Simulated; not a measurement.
# HfScN3: one candidate of a structure search, part 3 of 3

Where does this trial cell of HfScN3 go when cell and atoms are let free?

DFT PBE, scalar-relativistic, plane waves, PAW. The steps go on from the part before.

## (6) Final relaxation

The end of the coarse run is made exact in the group found at a tolerance of 0.06 Å and reduced to its primitive cell.

Input file input.yaml:

```yaml
crystal:
  lattice:
    - [3.28118893, 0.0, 0.0]
    - [0.0, 3.28118893, 0.0]
    - [0.0, 0.0, 5.7824020002]
  atoms:
    - { symbol: Hf, position: [0.0, 0.0, 0.8961250092] }
    - { symbol: Sc, position: [0.5, 0.5, 0.414697963] }
    - { symbol: "N", position: [0.5, 0.5, 0.0529538382] }
    - { symbol: "N", position: [0.5, 0.0, 0.6391116148] }
    - { symbol: "N", position: [0.0, 0.5, 0.6391116148] }
basis:
  ecutwfc: 420
kpoints:
  mp_grid: { grid: [12, 12, 8] }
hamiltonian:
  xc: pbe
scf:
  occupations: { method: gaussian, width: 0.1 }
output:
  forces: true
  stress: true
  eigenvalues: true
  write_density: true
  write_potential: true
  elf: true
  volumetric_format: npy
relax:
  adjacent_minimum: "off"
  f_tol: 0.01
  max_steps: 80
  cell: { stress_tol: 0.05 }
```

Started as:

```console
> dft run input.yaml --threads 1 --pin off --max-ram 2560MiB --backend cpu --events-out ev --progress --plain --runs-dir out
```

Output:

```text
Warning: RAYON_NUM_THREADS=1 ignored (pool sized by the plan → 1); use --threads N
Engine: dft, x86_64-unknown-linux-gnu
Pseudopotentials: kind: paw
Pseudopotential: Hf, paw, valence charge 26, recommended cutoff 420 eV (normal), Hf.paw
Pseudopotential: Sc, paw, valence charge 11, recommended cutoff 420 eV (normal), Sc.paw
Pseudopotential: N, paw, valence charge 5, recommended cutoff 420 eV (normal), N.paw
Functional definition: PBE
  parameter kappa = 0.804
  parameter beta = 0.06672455060314922
  exchange = pbe_x(kappa = kappa, mu = beta*pi^2/3)
  correlation = pbe_c(beta = beta)
Crystal: 5 atoms, lattice volume = 62.255 Å³
Basis set: ecut = 420 eV, 1211 PW (Γ), exchange–correlation on 48×48×80 points (8 copies of the dense FFT grid, shifted against one another)
Bands: 32, of which v1, the nominal top of the filled ones, is band 26 counted from 1 (25 counted from 0)
Symmetry: 8 space group operations
Space group: P4mm (ITA 99), of the structure as read, at distance tolerance 4.0e-5 Å
k-points: 140 of 1152 (time reversal used)
Non-local potential: Hf, projectors of the file, l = 0: 3, l = 1: 2, l = 2: 2, l = 3: 3
Non-local potential: Sc, projectors of the file, l = 0: 3, l = 1: 2, l = 2: 3, l = 3: 1
Non-local potential: N, projectors of the file, l = 0: 2, l = 1: 2, l = 2: 1
PAW form: soft (Blöchl's): semilocal exchange-correlation on the pseudo side does not see the compensation charge
PAW one-centre angular grid: Hf, 590 points (default); XC on 64 Gauss nodes
PAW one-centre angular grid: Sc, 590 points (default); XC on 64 Gauss nodes
PAW one-centre angular grid: N, 110 points (default); XC on 64 Gauss nodes
Initial density: superposition of atomic densities (neutral atoms: chi_scale 0, normalization atom), corrected by the library's trained network
Initial wavefunctions: pseudopotential atomic-orbital guess
Functional: x = pbe(κ = 0.804, μ = 0.2195149727645171), c = pbe(β = 0.06672455060314922)
SCF iter   1: F=—  HF=-19012.117917 eV  |F-HF|=—  |Δ(HF+E_count)|=         —  Δρ=6.88e-3  dr2=3.51e-2  ethr=1.77e-3  ⟨swp⟩=4.0  Hψ=14640  notcnv=0
preconditioner: auto → LDOS  [metal: Δε(μ)=0.005 eV  Ē_g=16.467 eV  σ=0.100 eV  W_gap=0.03  n_scr=16 (ndim 8)  ℏωp=32.6 eV  f_vac=0.028  D(μ)=1.05/eV (n_scr^D=2)  β→1.0]
SCF iter   2: F=—  HF=-19012.121009 eV  |F-HF|=—  |Δ(HF+E_count)|=   3.09e-3  Δρ=3.94e-3  dr2=3.13e-2  ethr=6.76e-5  ⟨swp⟩=2.0  Hψ=9534  notcnv=0  defer=185
SCF iter   3: F=—  HF=-19012.114777 eV  |F-HF|=—  |Δ(HF+E_count)|=   6.23e-3  Δρ=8.62e-4  dr2=1.55e-3  ethr=6.03e-5  ⟨swp⟩=2.0  Hψ=6056  notcnv=0  defer=185
SCF iter   4: F=—  HF=-19012.114541 eV  |F-HF|=—  |Δ(HF+E_count)|=   2.36e-4  Δρ=2.70e-4  dr2=4.03e-5  ethr=2.98e-6  ⟨swp⟩=2.0  Hψ=6439  notcnv=0  defer=184
SCF iter   5: F=—  HF=-19012.114616 eV  |F-HF|=—  |Δ(HF+E_count)|=   7.50e-5  Δρ=8.12e-5  dr2=3.16e-6  ethr=7.76e-8  ⟨swp⟩=2.0  Hψ=8116  notcnv=0  defer=166
SCF iter   6: F=—  HF=-19012.114619 eV  |F-HF|=—  |Δ(HF+E_count)|=   2.73e-6  Δρ=3.31e-5  dr2=8.09e-7  ethr=6.07e-9  ⟨swp⟩=2.0  Hψ=7931  notcnv=0  defer=166
SCF iter   7: F=-19012.114619 eV  HF=-19012.114619 eV  |F-HF|=1.21e-8  |Δ(HF+E_count)|=   1.86e-7  Δρ=1.03e-5  dr2=6.55e-8  ethr=1.92e-10  ⟨swp⟩=10.3  Hψ=31429  notcnv=0
SCF 1 converged in 7 iterations: F = -19012.114619 eV  dr2 = 6.55e-8
relax step   1: F+E_penalty+E_count = -19012.11461873 eV  Δ(F+E_penalty+E_count) = +0.000e0 eV  max|allowed force component| = 1.090e-1 eV/Å  Δτ_max = 0.0000 Å  P = +0.031 GPa  Ω = 62.255 Å³  (7 SCF iters, dr2 threshold 1.00e-7 eV, accepted)
Crystal: 5 atoms, lattice volume = 62.160 Å³
Basis set: ecut = 420 eV, 1219 PW (Γ), exchange–correlation on 48×48×80 points (8 copies of the dense FFT grid, shifted against one another)
Initial density: handed on by an earlier stage of this run
Initial wavefunctions: those handed on with the density
iter 1 solved again at ethr=2.57e-6 eV; its pass at ethr=3.10e-3 eV (dr2=1.34e-3 eV) is discarded
SCF iter   1: F=—  HF=-19012.115321 eV  |F-HF|=—  |Δ(HF+E_count)|=         —  Δρ=1.01e-3  dr2=1.26e-3  ethr=2.57e-6  ⟨swp⟩=2.3  Hψ=21909  notcnv=0
preconditioner: auto → LDOS  [metal: Δε(μ)=0.034 eV  Ē_g=16.406 eV  σ=0.100 eV  W_gap=0.18  n_scr=16 (ndim 8)  ℏωp=32.6 eV  f_vac=0.036  D(μ)=1.04/eV (n_scr^D=2)  β→1.0]
SCF iter   2: F=—  HF=-19012.115296 eV  |F-HF|=—  |Δ(HF+E_count)|=   2.51e-5  Δρ=9.83e-4  dr2=1.03e-3  ethr=2.42e-6  ⟨swp⟩=2.0  Hψ=7836  notcnv=0
SCF iter   3: F=—  HF=-19012.115126 eV  |F-HF|=—  |Δ(HF+E_count)|=   1.70e-4  Δρ=1.43e-4  dr2=1.07e-5  ethr=1.97e-6  ⟨swp⟩=2.0  Hψ=6388  notcnv=0
SCF iter   4: F=—  HF=-19012.115223 eV  |F-HF|=—  |Δ(HF+E_count)|=   9.73e-5  Δρ=5.83e-5  dr2=1.86e-6  ethr=2.05e-8  ⟨swp⟩=2.0  Hψ=7844  notcnv=0
SCF iter   5: F=-19012.115223 eV  HF=-19012.115223 eV  |F-HF|=4.90e-8  |Δ(HF+E_count)|=   2.52e-7  Δρ=1.74e-5  dr2=1.32e-7  ethr=9.62e-10  ⟨swp⟩=9.7  Hψ=36617  notcnv=0
SCF 2 converged in 5 iterations: F = -19012.115223 eV  dr2 = 1.32e-7
  Residual-converged pass: ⟨swp⟩=1.1  Hψ=5047  notcnv=0  max |occ|·‖R‖ = 7.1e-9 eV (tolerance 1.0e-8 eV)  dr2=1.32e-7  dr2_onsite=8.73e-9  max |Δocc| = 3.0e-11
relax step   2: F+E_penalty+E_count = -19012.11522276 eV  Δ(F+E_penalty+E_count) = -6.040e-4 eV  max|allowed force component| = 2.130e-2 eV/Å  Δτ_max = 0.0037 Å  P = +0.063 GPa  Ω = 62.160 Å³  energy of the carried Pulay correction = +2.786e-4 eV  (5 SCF iters, dr2 threshold 5.00e-7 eV, accepted)
Crystal: 5 atoms, lattice volume = 62.147 Å³
iter 1 solved again at ethr=1.12e-7 eV; its pass at ethr=3.10e-3 eV (dr2=5.83e-5 eV) is discarded
SCF iter   1: F=—  HF=-19012.115186 eV  |F-HF|=—  |Δ(HF+E_count)|=         —  Δρ=3.55e-4  dr2=5.53e-5  ethr=1.12e-7  ⟨swp⟩=2.0  Hψ=21915  notcnv=0
preconditioner: auto → LDOS  [metal: Δε(μ)=0.034 eV  Ē_g=16.404 eV  σ=0.100 eV  W_gap=0.19  n_scr=16 (ndim 8)  ℏωp=32.6 eV  f_vac=0.036  D(μ)=1.04/eV (n_scr^D=2)  β→1.0]
SCF iter   2: F=—  HF=-19012.115299 eV  |F-HF|=—  |Δ(HF+E_count)|=   1.13e-4  Δρ=2.32e-4  dr2=4.99e-5  ethr=1.06e-7  ⟨swp⟩=2.0  Hψ=7841  notcnv=0
SCF iter   3: F=—  HF=-19012.115283 eV  |F-HF|=—  |Δ(HF+E_count)|=   1.58e-5  Δρ=6.08e-5  dr2=2.82e-6  ethr=9.60e-8  ⟨swp⟩=2.0  Hψ=7829  notcnv=0
SCF iter   4: F=—  HF=-19012.115283 eV  |F-HF|=—  |Δ(HF+E_count)|=   5.01e-7  Δρ=1.50e-5  dr2=1.35e-7  ethr=5.43e-9  ⟨swp⟩=2.0  Hψ=6753  notcnv=0
SCF iter   5: F=-19012.115283 eV  HF=-19012.115283 eV  |F-HF|=1.02e-10  |Δ(HF+E_count)|=   2.44e-8  Δρ=3.26e-6  dr2=4.31e-9  ethr=1.02e-10  ⟨swp⟩=8.4  Hψ=27973  notcnv=0
SCF 3 converged in 5 iterations: F = -19012.115283 eV  dr2 = 4.31e-9
relax step   3: F+E_penalty+E_count = -19012.11528278 eV  Δ(F+E_penalty+E_count) = -6.002e-5 eV  max|allowed force component| = 2.407e-2 eV/Å  Δτ_max = 0.0026 Å  P = +0.052 GPa  Ω = 62.147 Å³  energy of the carried Pulay correction = +3.181e-4 eV  (5 SCF iters, dr2 threshold 5.33e-8 eV, accepted)
Crystal: 5 atoms, lattice volume = 62.182 Å³
iter 1 solved again at ethr=1.24e-7 eV; its pass at ethr=3.10e-3 eV (dr2=6.46e-5 eV) is discarded
SCF iter   1: F=—  HF=-19012.115125 eV  |F-HF|=—  |Δ(HF+E_count)|=         —  Δρ=2.80e-4  dr2=6.09e-5  ethr=1.24e-7  ⟨swp⟩=2.3  Hψ=21746  notcnv=0
preconditioner: auto → LDOS  [metal: Δε(μ)=0.003 eV  Ē_g=16.404 eV  σ=0.100 eV  W_gap=0.02  n_scr=16 (ndim 8)  ℏωp=32.6 eV  f_vac=0.037  D(μ)=1.04/eV (n_scr^D=2)  β→1.0]
SCF iter   2: F=—  HF=-19012.115235 eV  |F-HF|=—  |Δ(HF+E_count)|=   1.11e-4  Δρ=2.58e-4  dr2=6.49e-5  ethr=1.17e-7  ⟨swp⟩=2.0  Hψ=7841  notcnv=0
SCF iter   3: F=—  HF=-19012.115221 eV  |F-HF|=—  |Δ(HF+E_count)|=   1.46e-5  Δρ=7.04e-5  dr2=3.90e-6  ethr=1.17e-7  ⟨swp⟩=2.0  Hψ=7759  notcnv=0
SCF iter   4: F=—  HF=-19012.115219 eV  |F-HF|=—  |Δ(HF+E_count)|=   1.41e-6  Δρ=1.31e-5  dr2=1.24e-7  ethr=7.49e-9  ⟨swp⟩=2.0  Hψ=6756  notcnv=0
SCF iter   5: F=-19012.115219 eV  HF=-19012.115219 eV  |F-HF|=1.59e-9  |Δ(HF+E_count)|=   3.16e-8  Δρ=2.48e-6  dr2=3.50e-9  ethr=7.97e-11  ⟨swp⟩=8.2  Hψ=27721  notcnv=0
SCF 4 converged in 5 iterations: F = -19012.115219 eV  dr2 = 3.50e-9
relax step   4: F+E_penalty+E_count = -19012.11521933 eV  Δ(F+E_penalty+E_count) = +6.345e-5 eV  max|allowed force component| = 8.040e-3 eV/Å  Δτ_max = 0.0013 Å  P = +0.003 GPa  Ω = 62.182 Å³  energy of the carried Pulay correction = +2.140e-4 eV  (5 SCF iters, dr2 threshold 4.14e-8 eV, accepted)
Initial wavefunctions: pseudopotential atomic-orbital guess (no wavefunctions were taken with the density)
iter 1 solved again at ethr=7.93e-8 eV; its pass at ethr=3.10e-3 eV (dr2=4.12e-5 eV) is discarded
SCF iter   1: F=—  HF=-19012.114914 eV  |F-HF|=—  |Δ(HF+E_count)|=         —  Δρ=1.17e-5  dr2=1.99e-8  ethr=7.93e-8  ⟨swp⟩=3.1  Hψ=26597  notcnv=0
preconditioner: auto → LDOS  [metal: Δε(μ)=0.034 eV  Ē_g=16.404 eV  σ=0.100 eV  W_gap=0.19  n_scr=16 (ndim 8)  ℏωp=32.6 eV  f_vac=0.037  D(μ)=1.04/eV (n_scr^D=2)  β→1.0]
SCF iter   2: F=—  HF=-19012.115021 eV  |F-HF|=—  |Δ(HF+E_count)|=   1.07e-4  Δρ=8.67e-6  dr2=5.15e-8  ethr=3.82e-11  ⟨swp⟩=3.0  Hψ=10812  notcnv=0
SCF iter   3: F=—  HF=-19012.115021 eV  |F-HF|=—  |Δ(HF+E_count)|=   6.82e-9  Δρ=3.44e-6  dr2=4.13e-9  ethr=3.82e-11  ⟨swp⟩=2.0  Hψ=7711  notcnv=0
SCF iter   4: F=—  HF=-19012.115021 eV  |F-HF|=—  |Δ(HF+E_count)|=  9.17e-10  Δρ=1.52e-6  dr2=8.67e-10  ethr=7.93e-12  ⟨swp⟩=2.0  Hψ=6753  notcnv=0
SCF iter   5: F=—  HF=-19012.115021 eV  |F-HF|=—  |Δ(HF+E_count)|=  2.33e-10  Δρ=5.29e-7  dr2=4.99e-10  ethr=1.67e-12  ⟨swp⟩=2.0  Hψ=7099  notcnv=0
SCF iter   6: F=-19012.115021 eV  HF=-19012.115021 eV  |F-HF|=0.00e0  |Δ(HF+E_count)|=  9.82e-11  Δρ=7.61e-8  dr2=4.77e-12  ethr=1.00e-12  ⟨swp⟩=4.5  Hψ=21482  notcnv=0
SCF 5 converged in 6 iterations: F = -19012.115021 eV  dr2 = 4.77e-12
relax step   5: F+E_penalty+E_count = -19012.11502147 eV  Δ(F+E_penalty+E_count) = +1.979e-4 eV  max|allowed force component| = 8.055e-3 eV/Å  Δτ_max = 0.0000 Å  P = -0.002 GPa  Ω = 62.182 Å³  stress off target by 2.67e-2 GPa  SCF on the basis re-selected at this cell (its energy is not comparable with the rows above)  (6 SCF iters)
basis re-selected at this cell: Δ(F+E_penalty+E_count) = +1.979e-4 eV, ΔP = -0.005 GPa vs the last step (what re-selecting the basis moved, of the pressure what is left beyond the Pulay correction that the steps carried, after the strain that the cell walked since its last selection, with what the two solves' SCF thresholds leave and, on support functions, any second-order correction that the steps lacked; it is no measure of the basis error at this ecutwfc). This SCF's stress stands 2.67e-2 GPa from its target on what of the cell is left free (relax.cell.stress_tol is 5.00e-2 GPa) and its largest allowed force component is 8.05e-3 eV/Å (relax.f_tol is 1.00e-2 eV/Å): within both
SCF converged after 6 iterations
Free energy (F): -19012.115021 eV
Harris-Foulkes:  -19012.115021 eV  (|F-HF|=0.00e0)
Internal energy: -19012.109819 eV  (E = F + TS)
E sigma→0 (E₀):  -19012.112420 eV
Entropy (-TS):   -0.005202 eV (-1.040 meV/atom)
Fermi energy:    13.588760 eV
--- Per-component energies (eV) ---
  E_band       = -152.692649
  E_kinetic    = 1069.047649
  E_local      = -7764.572958  (includes V_loc(G=0)·N_el)
  E_nonlocal   = -1024.347431
  E_hartree    = 3467.852120
  E_xc         = -584.336612
  E_vxc        = -624.214091  (∫ρ·V_xc dr)
  E_paw        = -8261.445733  (= ΣΔE_a)
  E_vpaw       = 1255.689688  (= ΣTr[D̂ρ^β])
  E_aug_tail   = 0.000296  (compensation charges beyond the density's cutoff)
  E_ewald      = -5914.307150
  E_smearing   = -0.005202  (= −TS)
  E_closure    = 0.000000  (closes the sum)
  Σ components = -19012.115021   (vs F -19012.115021, Δ=0.00e0)
--- Forces (eV/Å), atoms counted from 1 ---
  atom   1  Hf     0.00000000     0.00000000    -0.00371111
  atom   2  Sc     0.00000000     0.00000000    -0.00805471
  atom   3  N      0.00000000    -0.00000000     0.00432012
  atom   4  N     -0.00000000     0.00000000     0.00372297
  atom   5  N      0.00000000    -0.00000000     0.00372297
  max |Σ_I F_I| component: 2.38e-7 eV/Å
--- Stress (GPa, compression-positive) ---
       -0.016288      -0.000000       0.000000
       -0.000000      -0.016288      -0.000000
        0.000000      -0.000000       0.026705
  P = ⅓ Tr σ = -0.0020 GPa (-0.020 kbar)
--- Band table (eV; the first three rows and the last of 140) ---
  k-point 0: bands = ["-48.2990", "-34.7460", "-17.1355", "-16.7692", "-16.7692", "-13.4664", "-13.4398", "-13.4398", "-2.1626", "0.7625", "1.3739", "1.7612", "1.7612", "1.7940", "1.7998", "1.8016", "1.8016", "2.3373", "8.1087", "8.8587", "8.8587", "10.0568", "11.8425", "12.4862", "12.4862", "14.2259", "14.2259", "14.3863", "15.6531", "17.2654", "17.5385", "18.2808"]
  k-point 1: bands = ["-48.2990", "-34.7460", "-17.1349", "-16.7691", "-16.7691", "-13.4683", "-13.4399", "-13.4399", "-2.1330", "0.7194", "1.3736", "1.7612", "1.7612", "1.7901", "1.7998", "1.8016", "1.8016", "2.3383", "8.1661", "8.8669", "8.8669", "10.0402", "11.6994", "12.4251", "12.4251", "14.2976", "14.2976", "14.5148", "15.7388", "17.3574", "17.5502", "18.2663"]
  k-point 2: bands = ["-48.2990", "-34.7460", "-17.1334", "-16.7691", "-16.7691", "-13.4730", "-13.4400", "-13.4400", "-2.0579", "0.6113", "1.3730", "1.7611", "1.7611", "1.7818", "1.7998", "1.8015", "1.8015", "2.3410", "8.3167", "8.8872", "8.8872", "10.0006", "11.3679", "12.2918", "12.2918", "14.4571", "14.4571", "14.8266", "15.9626", "17.5798", "17.5805", "18.2292"]
  k-point 139: bands = ["-48.2721", "-34.6978", "-17.0849", "-17.0849", "-17.0122", "-13.7170", "-13.7170", "-13.3539", "0.1590", "0.1590", "1.0275", "1.7665", "1.7738", "1.7738", "1.7893", "1.8421", "1.8421", "1.8778", "7.2391", "7.6128", "10.1406", "10.1406", "10.9696", "10.9696", "12.5163", "14.2225", "14.9182", "15.2875", "17.5039", "17.5039", "18.7055", "18.8146"]
--- Relaxed structure (4 steps of the walk, 4 accepted, 1 SCFs on fresh bases) ---
  F+E_penalty+E_count = -19012.11502147 eV   max|allowed force component| = 8.055e-3 eV/Å   (the final SCF, on the basis selected at the relaxed cell)
  cell:  # Å, volume = 62.1819 Å³
    - [3.278012890975095, 0.0, 2.266863537690127e-19]
    - [0.0, 3.278012890975095, 2.072803612136178e-33]
    - [3.994867876906984e-19, 3.652878273253842e-33, 5.7868569031905865]
  atoms:
    - { symbol: Hf, position: [1.834191826930629e-19, -2.1717557099745467e-34, 0.8966607064685698] }
    - { symbol: Sc, position: [0.5, 0.5, 0.4140605681684916] }
    - { symbol: N, position: [0.5, 0.5, 0.05306545995708688] }
    - { symbol: N, position: [0.5, -1.9076232587614265e-35, 0.6391066527029259] }
    - { symbol: N, position: [-1.698989043203837e-21, 0.5, 0.6391066527029259] }
```

Wall time 5.1 min (1 thread of Intel Xeon at 2.50GHz (Skylake/Cascade Lake), shared host); peak memory 0.54 GiB.

The steps of the relaxation:

```csv
step,energy from step 1 (eV/cell),largest force component (eV/Å),pressure (GPa),volume (Å³)
1,0.0000,0.1090,0.03,62.25
2,-0.0006,0.0213,0.06,62.16
3,-0.0007,0.0241,0.05,62.15
4,-0.0006,0.0080,0.00,62.18
5,-0.0004,0.0081,0.00,62.18
```

Step 1 is the start. Step 5 repeats the geometry before it on a plane-wave basis chosen anew for that cell, so its energy need not be comparable with the rows above.

|  | before | after | change |
| --- | --- | --- | --- |
| a (Å) | 3.281 | 3.278 | -0.1 % |
| b (Å) | 3.281 | 3.278 | -0.1 % |
| c (Å) | 5.782 | 5.787 | +0.1 % |
| volume (Å³/atom) | 12.45 | 12.44 | -0.1 % |
| shortest distance (Å) | 2.092 | 2.089 | -0.1 % |
| space group (0.01 Å) | P4mm | P4mm | same |

The run keeps the 8 symmetry operations of the start, so it could not have lowered the symmetry.

Density in a lattice plane of the grid's cell (edges 3.28 and 5.79 Å, at 0.500 of the third edge), which holds Sc and N.

Ten even steps from '0' (0.05 e/Å³) to '9' (7.28 e/Å³):
```
00000112110000
00000000000000
00000000000000
00000000000000
21100000000011
43200000000023
44310000000134
44210000000124
32100011100012
11001256521001
00002589852000
00002699962000
00001467641000
00000123210000
00000000000000
00000001000000
00000122210000
00001244421000
00001244421000
00001234321000
```
Columns run along the first of these edges and rows up along the second, over one cell in 14 and 20 even steps from the bottom left corner. Atoms in the plane (fractional): Sc at (0.50, 0.41), N at (0.50, 0.05), N at (1.00, 0.64).

ELF in the same plane.

Ten even steps from '0' (0.03) to '9' (0.87):
```
01258999998521
11124788874211
33211233321123
87531000001357
99862000002689
68985100015898
14885100015884
46884000004886
99961245421699
99623688863269
86226753576226
42037831387302
10027876787200
00002566652000
00011122211100
01245667665421
11468999998641
12479875789742
11479841489741
01479976799741
```
Columns run along the first of these edges and rows up along the second, over one cell in 14 and 20 even steps from the bottom left corner. Atoms in the plane (fractional): Sc at (0.50, 0.41), N at (0.50, 0.05), N at (1.00, 0.64).

Both are smooth fields of the valence electrons: close to the nuclei they are not physical.

The highest ELF values outside the cores: 0.89 beside N, off the lines to its neighbours, 0.7 Å from N; 0.85 in the shell around N, 0.7 Å from N.

## (7) A run with other settings

Input file input.yaml:

```yaml
crystal:
  lattice:
    - [3.278012891, 0.0, 0.0]
    - [0.0, 3.278012891, 0.0]
    - [0.0, 0.0, 5.7868569032]
  atoms:
    - { symbol: Hf, position: [0.0, 0.0, 0.8966607065] }
    - { symbol: Sc, position: [0.5, 0.5, 0.4140605682] }
    - { symbol: "N", position: [0.5, 0.5, 0.05306546] }
    - { symbol: "N", position: [0.5, 0.0, 0.6391066527] }
    - { symbol: "N", position: [0.0, 0.5, 0.6391066527] }
basis:
  ecutwfc: 420
kpoints:
  mp_grid: { grid: [12, 12, 8] }
hamiltonian:
  xc: pbe
  hubbard: { sites: [{ species: Hf, l: f, u_eff: 30.0 }] }
scf:
  occupations: { method: gaussian, width: 0.1 }
  max_iter: 60
output:
  forces: true
  eigenvalues: true
  stress: true
```

Started as:

```console
> dft run input.yaml --threads 1 --pin off --max-ram 2560MiB --backend cpu --events-out ev --progress --plain --runs-dir out
```

Output (excerpt; [...] marks lines left out):

```text
Warning: RAYON_NUM_THREADS=1 ignored (pool sized by the plan → 1); use --threads N
Hf: projections on atomic orbitals take those of the free atom [Kr 4d10] 4f14 5s2 5p6 5d2 6s2, of charge +0.00 (hamiltonian.pseudopotentials.projection_atoms); the dataset's partial waves leave at most 4.9e-5 of an orbital's norm unspanned inside its sphere
[...]
  atom   2  Sc     0.00000000     0.00000000     0.00130925
  atom   3  N      0.00000000     0.00000000     0.01431001
  atom   4  N      0.00000000     0.00000000    -0.03789473
  atom   5  N     -0.00000000     0.00000000    -0.03789473
[...]
--- Stress (GPa, compression-positive) ---
        0.286450       0.000000      -0.000000
        0.000000       0.286450       0.000000
       -0.000000       0.000000       0.370373
  P = ⅓ Tr σ = 0.3144 GPa (3.144 kbar)
--- Band table (eV; the first three rows and the last of 140) ---
[...]
Occupation matrices written to <dir>
```

Run time: 69 s. Hardware: 1 thread of Intel Xeon at 2.50GHz (Skylake/Cascade Lake), shared host; peak memory 0.68 GiB.

## (8) A look at that input

This run ends as converged, with warnings (filled band counts differ across k points). Convergence says nothing about whether the input makes sense.

The suspect setting: hamiltonian.hubbard.sites is [{species: Hf, l: f, u_eff: 30.0}]. 

The way back: delete hamiltonian.hubbard.sites.

| run | ending | energy change | pressure (GPa) | gap (eV) | force (eV/Å) | cycles | time |
| --- | --- | --- | --- | --- | --- | --- | --- |
| step 6 | converged | 0 | 0.0 | 0.00 | 0.01 | - | 5.1 min |
| altered | converged | +6.3 meV/atom (Hubbard term changed: no physical gain or loss) | 0.3 | 0.00 | 0.06 | 12 | 69 s |

Changing the Hubbard U moves the energy by +6.3 meV/atom, and the pressure goes from 0.0 to 0.3 GPa and the largest force goes from 0.01 to 0.06 eV/Å. The U term adds an energy of its own, so the shift says nothing about which run is better.

## (9) Results

The summary covers parts 1 to 3. Changes of volume or cell count from the first structure of part 1.

| quantity | value |
| --- | --- |
| symmetry at the end (tolerance 0.05 Å) | space group P4mm (No. 99) |
| conventional cell | a = 3.278 Å, b = 3.278 Å, c = 5.787 Å, α = 90.00°, β = 90.00°, γ = 90.00° |
| volume | 12.44 Å³/atom |
| energy over the elements (uncorrected; H, N, O, F and Cl as molecules) | -0.58 eV/atom |
| gap on the mesh | none (metal) |

In words: The space group P4mm (No. 99) is kept, and the volume per atom grows by 10.7 % from the first guess. It lies below the elements, which doesn't yet make it stable: competing phases were not computed in this session. No finished test with a distortion of lower symmetry is shown, so the end may be a saddle point. The runs treat Hf without spin-orbit coupling. Other magnetic orders were not searched.
